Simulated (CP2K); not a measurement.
**TiO2 (titanium dioxide) at PBE/DZVP-MOLOPT-SR-GTH (core potential)**

What is the vertical ionisation energy of TiO2 (titanium dioxide) at PBE/DZVP-MOLOPT-SR-GTH (core potential)? 

Program for the calculation: CP2K 2026.2.

1 further run of the same task is left out (it didn't finish).

### Step 1. The molecule

The species is TiO2 (3 atoms), meant as a singlet with charge 0. SMILES: `[O]=[Ti]=[O]`. The shape is that of a PBE0-D4/def2-TZVP optimisation.

Bond lengths: O1–Ti2 1.628 Å, Ti2–O3 1.628 Å. Angles: O1–Ti2–O3 111.8°.

### Step 2. A single-point energy at PBE/DZVP-MOLOPT-SR-GTH (core potential)

The input, molecule.xyz:

```xyz
3

O      0.921000     0.928800     0.444600
Ti     0.135000    -0.492000     0.331600
O     -1.056100    -0.436800    -0.776200
```

The input, mol.inp:

```
&FORCE_EVAL
 METHOD QUICKSTEP
 &DFT
  BASIS_SET_FILE_NAME BASIS_MOLOPT
  POTENTIAL_FILE_NAME GTH_POTENTIALS
  CHARGE 0
  MULTIPLICITY 1
  # Quickstep
  &QS
   METHOD GPW
   EPS_DEFAULT 1.0E-10
  &END QS
  # plane-wave cutoff in Ry
  &MGRID
   CUTOFF 400
   REL_CUTOFF 50
   NGRIDS 4
  &END MGRID
  # isolated system
  &POISSON
   PERIODIC NONE
   POISSON_SOLVER MULTIPOLE
  &END POISSON
  &SCF
   SCF_GUESS ATOMIC
   EPS_SCF 1.0E-06
   MAX_SCF 30
   &OT ON
    MINIMIZER DIIS
    PRECONDITIONER FULL_SINGLE_INVERSE
   &END OT
   &OUTER_SCF
    EPS_SCF 1.0E-06
    MAX_SCF 10
   &END OUTER_SCF
  &END SCF
  # exchange and correlation
  &XC
   &XC_FUNCTIONAL PBE
   &END XC_FUNCTIONAL
  &END XC
  # extra output
  &PRINT
   &MOMENTS
    PERIODIC F
    REFERENCE COM
    MAX_MOMENT 1
   &END MOMENTS
   &MO_CUBES
    NLUMO 3
    NHOMO -1
    WRITE_CUBE F
   &END MO_CUBES
   &HIRSHFELD OFF
   &END HIRSHFELD
  &END PRINT
 &END DFT
 &SUBSYS
  &CELL
   ABC [angstrom] 9 8.4 8.2
   PERIODIC NONE
  &END CELL
  &TOPOLOGY
   COORD_FILE_NAME molecule.xyz
   COORD_FILE_FORMAT XYZ
   &CENTER_COORDINATES
   &END CENTER_COORDINATES
  &END TOPOLOGY
  &KIND O
   BASIS_SET DZVP-MOLOPT-SR-GTH-q6
   POTENTIAL GTH-PBE-q6
  &END KIND
  &KIND Ti
   BASIS_SET DZVP-MOLOPT-SR-GTH-q12
   POTENTIAL GTH-PBE-q12
  &END KIND
 &END SUBSYS
&END FORCE_EVAL

&GLOBAL
 PROJECT_NAME mol
 RUN_TYPE ENERGY
 PRINT_LEVEL MEDIUM
&END GLOBAL
```

Started as:

```console
$ OMP_NUM_THREADS=1 cp2k.psmp -i mol.inp > mol.out 2>&1
```

Log, shortened:

```text
CP2K| version string:                                       CP2K version 2026.2
[...]
 GLOBAL| Method name                                                        CP2K
[...]
 GLOBAL| Run type                                                         ENERGY
[...]
 DFT| Spin restricted Kohn-Sham (RKS) calculation                            RKS
 DFT| Multiplicity                                                             1
[...]
 DFT| Charge                                                                   0
[...]
 FUNCTIONAL| PBE:
 QS| Method:                                                                 GPW
[...]
 QS| Density cutoff [a.u.]:                                                200.0
[...]
 QS| Relative density cutoff [a.u.]:                                        25.0
[...]
                             - Atoms:                                          3
[...]
                             - Spherical basis functions:                     52
[...]
 Number of electrons:                                                         24
[...]
     1 OT DIIS     0.80E-01    0.6     0.26794464       -87.3015640533 -8.73E+01
[...]
    24 OT DIIS     0.80E-01    0.7     0.00000092       -90.2422808419 -2.58E-11
  *** SCF run converged in    24 steps ***
[...]
  Overlap energy of the core charge distribution:               0.00000000046869
  Self energy of the core charge distribution:               -189.95149314599368
  Core Hamiltonian energy:                                     51.16032219252572
  Hartree energy:                                              62.91158841746825
  Exchange-correlation energy:                                -14.36269830637879
  Total energy:                                               -90.24228084190980
[...]
                     Mulliken Population Analysis
 #  Atom  Element  Kind  Atomic population                           Net charge
       1     O        1          6.461431                             -0.461431
       2     Ti       2         11.077575                              0.922425
       3     O        1          6.460994                             -0.460994
 # Total charge                             24.000000                  0.000000
[...]
  Dipole moment [Debye]
    X=  0.1394325E+01 Y= -0.5104058E+01 Z=  0.3447541E+01  Total=      6.3151475
[...]
 HOMO - LUMO gap [eV] :    2.297511
 ENERGY| Total FORCE_EVAL ( QS ) energy [hartree]            -90.242280841909803
[...]
```

Wall time 37 s (1 thread of Arm Neoverse V2, shared host); peak memory 0.58 GiB.

### Step 3. The doublet cation at the same level

molecule.xyz is that of step 2.

The input, molecule.inp:

```
&GLOBAL
  PROJECT molecule
  RUN_TYPE ENERGY
  PRINT_LEVEL MEDIUM
&END GLOBAL

&FORCE_EVAL
  METHOD QUICKSTEP
  &DFT
    BASIS_SET_FILE_NAME BASIS_MOLOPT
    POTENTIAL_FILE_NAME GTH_POTENTIALS
    CHARGE 1
    MULTIPLICITY 2
    UKS T
    &QS
      METHOD GPW
      EPS_DEFAULT 1.0E-10
    &END QS
    &MGRID
      CUTOFF 400
      REL_CUTOFF 50
      NGRIDS 4
    &END MGRID
    &POISSON
      PERIODIC NONE
      POISSON_SOLVER MULTIPOLE
    &END POISSON
    &SCF
      SCF_GUESS ATOMIC
      EPS_SCF 1.0E-06
      MAX_SCF 50
      &OT ON
        MINIMIZER DIIS
        PRECONDITIONER FULL_ALL
      &END OT
      &OUTER_SCF
        EPS_SCF 1.0E-06
        MAX_SCF 5
      &END OUTER_SCF
    &END SCF
    &XC
      &XC_FUNCTIONAL PBE
      &END XC_FUNCTIONAL
    &END XC
    &PRINT
      &MOMENTS
        PERIODIC F
        REFERENCE COM
        MAX_MOMENT 1
      &END MOMENTS
      &MO_CUBES
        NLUMO 3
        NHOMO -1
        WRITE_CUBE F
      &END MO_CUBES
      &HIRSHFELD OFF
      &END HIRSHFELD
    &END PRINT
  &END DFT
  &SUBSYS
    &CELL
      ABC [angstrom] 9 8.4 8.2
      PERIODIC NONE
    &END CELL
    &TOPOLOGY
      COORD_FILE_NAME molecule.xyz
      COORD_FILE_FORMAT XYZ
      &CENTER_COORDINATES
      &END CENTER_COORDINATES
    &END TOPOLOGY
    &KIND O
      BASIS_SET DZVP-MOLOPT-SR-GTH-q6
      POTENTIAL GTH-PBE-q6
    &END KIND
    &KIND Ti
      BASIS_SET DZVP-MOLOPT-SR-GTH-q12
      POTENTIAL GTH-PBE-q12
    &END KIND
  &END SUBSYS
&END FORCE_EVAL
```

Started as:

```console
$ OMP_NUM_THREADS=1 cp2k.psmp molecule.inp > molecule.out
```

Log, shortened:

```text
CP2K| version string:                                       CP2K version 2026.2
[...]
 GLOBAL| Method name                                                        CP2K
[...]
 GLOBAL| Run type                                                         ENERGY
[...]
 DFT| Spin unrestricted (spin-polarized) Kohn-Sham calculation               UKS
 DFT| Multiplicity                                                             2
[...]
 DFT| Charge                                                                   1
[...]
 FUNCTIONAL| PBE:
 QS| Method:                                                                 GPW
[...]
 QS| Density cutoff [a.u.]:                                                200.0
[...]
 QS| Relative density cutoff [a.u.]:                                        25.0
[...]
                             - Atoms:                                          3
[...]
                             - Spherical basis functions:                     52
[...]
 Number of electrons:                                                         12
[...]
     1 OT DIIS     0.15E+00    1.1     0.20067201       -86.1022553694 -8.61E+01
[...]
    10 OT DIIS     0.15E+00    1.1     0.00000099       -89.8936722732 -5.14E-10
  *** SCF run converged in    10 steps ***
[...]
  Overlap energy of the core charge distribution:               0.00000000046869
  Self energy of the core charge distribution:               -189.95149314599368
  Core Hamiltonian energy:                                     50.65169148780791
  Hartree energy:                                              63.40098289366716
  Exchange-correlation energy:                                -13.99485350912522
  Total energy:                                               -89.89367227317513
[...]
                     Mulliken Population Analysis
 #  Atom  Element  Kind  Atomic population (alpha,beta) Net charge  Spin moment
       1     O        1         3.399515     2.777703    -0.177218     0.621812
       2     Ti       2         5.200728     5.445354     1.353918    -0.244625
       3     O        1         3.399756     2.776943    -0.176700     0.622813
 # Total charge and spin       12.000000    11.000000     1.000000     1.000000
[...]
  Dipole moment [Debye]
    X=  0.1071822E+01 Y= -0.3922951E+01 Z=  0.2648907E+01  Total=      4.8533550
[...]
 HOMO - LUMO gap [eV] :    1.589807
 ENERGY| Total FORCE_EVAL ( QS ) energy [hartree]            -89.893672273175127
[...]
```

Run time: 68 s. Hardware: 1 thread of Arm Neoverse V2, shared host; peak memory 0.72 GiB.

### Step 4. What came out

Level: PBE/DZVP-MOLOPT-SR-GTH (core potential).

| quantity | value |
| --- | --- |
| singlet TiO2: total energy | -90.24228 Eh |
| singlet TiO2: dipole moment | 6.32 D |
| singlet TiO2: HOMO energy | -5.56 eV |
| singlet TiO2: LUMO energy | -3.27 eV |
| singlet TiO2: HOMO–LUMO gap | 2.30 eV |
| doublet cation: total energy | -89.89367 Eh |
| doublet cation: HOMO energy (highest over α and β) | -14.98 eV |
| doublet cation: LUMO energy (lowest over α and β) | -13.39 eV |
| doublet cation: ⟨S²⟩ | 0.775 |
| vertical ionisation energy (to the doublet cation) | 9.486 eV |

Removing an electron at fixed nuclei costs 9.49 eV (915 kJ/mol). The negative HOMO energy of the first species, 5.56 eV, lies 3.92 eV below that difference.
